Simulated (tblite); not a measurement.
**BH2Cl3O (SMILES [OH2+][B-](Cl)(Cl)Cl) at GFN1-xTB**

We compute energy and gradient of BH2Cl3O. Input form: a Python script.

The calculation is run with tblite 0.8.0.

20 further runs of the same task are left out: 20 set aside as unsound or not needed.

**1. The structure to begin with**

The species is BH2Cl3O (7 atoms), meant as a singlet with charge 0. As SMILES, `[OH2+][B-](Cl)(Cl)Cl`. The O1–B2 distance was set to 2.050 Å, away from the relaxed value.

Bond lengths: B2–Cl3 1.776 Å, B2–Cl4 1.782 Å, B2–Cl5 1.810 Å, O1–H6 0.970 Å, O1–H7 0.970 Å. Angles: Cl3–B2–Cl4 117.4°, Cl3–B2–Cl5 115.5°, Cl4–B2–Cl5 115.3°, H6–O1–H7 110.1°.

**2. Energy and gradient at GFN1-xTB**

The input, run.py:

```python
# GFN1-xTB energy and gradient
import json
import numpy as np
from tblite.interface import Calculator
from tblite.interface import symbols_to_numbers

geometry = """
O     -0.021133     0.483591     1.273377
B     -0.038970    -0.439280    -0.556610
Cl     1.051970    -1.815650    -0.291240
Cl    -1.773740    -0.793920    -0.757960
Cl     0.609730     0.876990    -1.616650
H      0.862677     0.857381     1.413317
H     -0.683543     1.192061     1.251947
"""
lines = [l.split() for l in geometry.strip().splitlines()]
symbols = [l[0] for l in lines]
numbers = np.array(symbols_to_numbers(symbols))
positions = np.array([l[1:4] for l in lines], float) / 0.5291772

xtb = Calculator("GFN1-xTB", numbers, positions, charge=0, uhf=0)
xtb.set("verbosity", 0)
xtb.set("accuracy", 0.1)
sp = xtb.singlepoint()

print(f"E(total): {sp.get('energy'):.8f} Eh")
eps = np.atleast_2d(sp.get("orbital-energies")) * 27.211386
occ = np.atleast_2d(sp.get("orbital-occupations"))
filled = occ.sum(axis=0) if eps.shape[0] == 1 else occ[0]
homo = np.nonzero(filled > 0.5)[0].max()
print("  MO   occupation   energy/eV")
for i in range(max(0, homo - 4), min(eps.shape[1], homo + 5)):
    print(f"{i + 1:4d} {filled[i]:10.4f} {eps[0, i]:12.4f}")
mu = sp.get("dipole") * 2.541746
print(f"dipole: {np.linalg.norm(mu):.4f} D, components " + " ".join(f"{c:.4f}" for c in mu))
q = sp.get("charges")
g = sp.get("gradient")
print("atom     charge      dE/dx        dE/dy        dE/dz   (Eh/bohr)")
for i, s in enumerate(symbols):
    print(f"{s:<2}{i + 1:<3} {q[i]:9.4f} {g[i, 0]:12.7f} {g[i, 1]:12.7f} {g[i, 2]:12.7f}")
print(f"gradient norm {np.linalg.norm(g):.6f} Eh/bohr")
out = {k: np.asarray(sp.get(k)).tolist() for k in ("energy", "gradient", "charges", "dipole", "orbital-energies", "orbital-occupations")}
out.update(symbols=symbols, positions=(positions * 0.529177210903).tolist())
json.dump(out, open("results.json", "w"))
```

The run is started by

```
$ python run.py
```

What it wrote:

```text
E(total): -20.03872491 Eh
  MO   occupation   energy/eV
  12     2.0000     -12.9576
  13     2.0000     -12.9449
  14     2.0000     -12.6893
  15     2.0000     -12.6565
  16     2.0000     -12.5649
  17     0.0000      -6.7254
  18     0.0000      -5.3849
  19     0.0000      -4.7237
  20     0.0000      -3.2163
dipole: 4.9725 D, components 0.5011 3.7476 3.2296
atom     charge      dE/dx        dE/dy        dE/dz   (Eh/bohr)
O 1     -0.5919   -0.0007698   -0.0021878    0.0054974
B 2      0.4857   -0.0005918    0.0026684    0.0130253
Cl3     -0.1941    0.0025919   -0.0057643   -0.0044938
Cl4     -0.2021   -0.0048825   -0.0035999   -0.0057836
Cl5     -0.2425    0.0028477    0.0031073   -0.0105590
H 6      0.3726    0.0080461    0.0010423    0.0020108
H 7      0.3723   -0.0072417    0.0047340    0.0003030
gradient norm 0.024843 Eh/bohr
```

Wall time 0.39 s (1 thread of Intel Xeon at 2.50GHz (Skylake/Cascade Lake), shared host).

**3. What came out**

At GFN1-xTB:

| quantity | value |
| --- | --- |
| total energy | -20.03872 Eh |
| dipole moment | 4.97 D |
| HOMO energy | -12.56 eV |
| LUMO energy | -6.73 eV |
| HOMO–LUMO gap | 5.84 eV |
| largest force on an atom | 0.684 eV/Å |
